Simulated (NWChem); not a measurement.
|  | SMILES | formula | geometry optimised at |
|---|---|---|---|
| A | c1cscn1 | C3H3NS | PBE0/def2-SVP |
| B | C=C/C=C/C | C5H8 | PBE0/def2-SVP |
| C | CC#CC(F)F | C4H4F2 | PBE-D3(BJ)/def2-SVP |
| D | [SnH2] | SnH2, singlet | PBE0/def2-SVP |

### Question
Rank by vertical ionisation energy (ΔSCF), lowest first, as NWChem gives it at B3LYP/def2-SVP; def2 core potentials past Kr. Flexible species stand in one conformer each, which need not be the lowest.

### Answer
B (8.36 eV), D (9.04 eV), A (9.50 eV), C (10.44 eV)
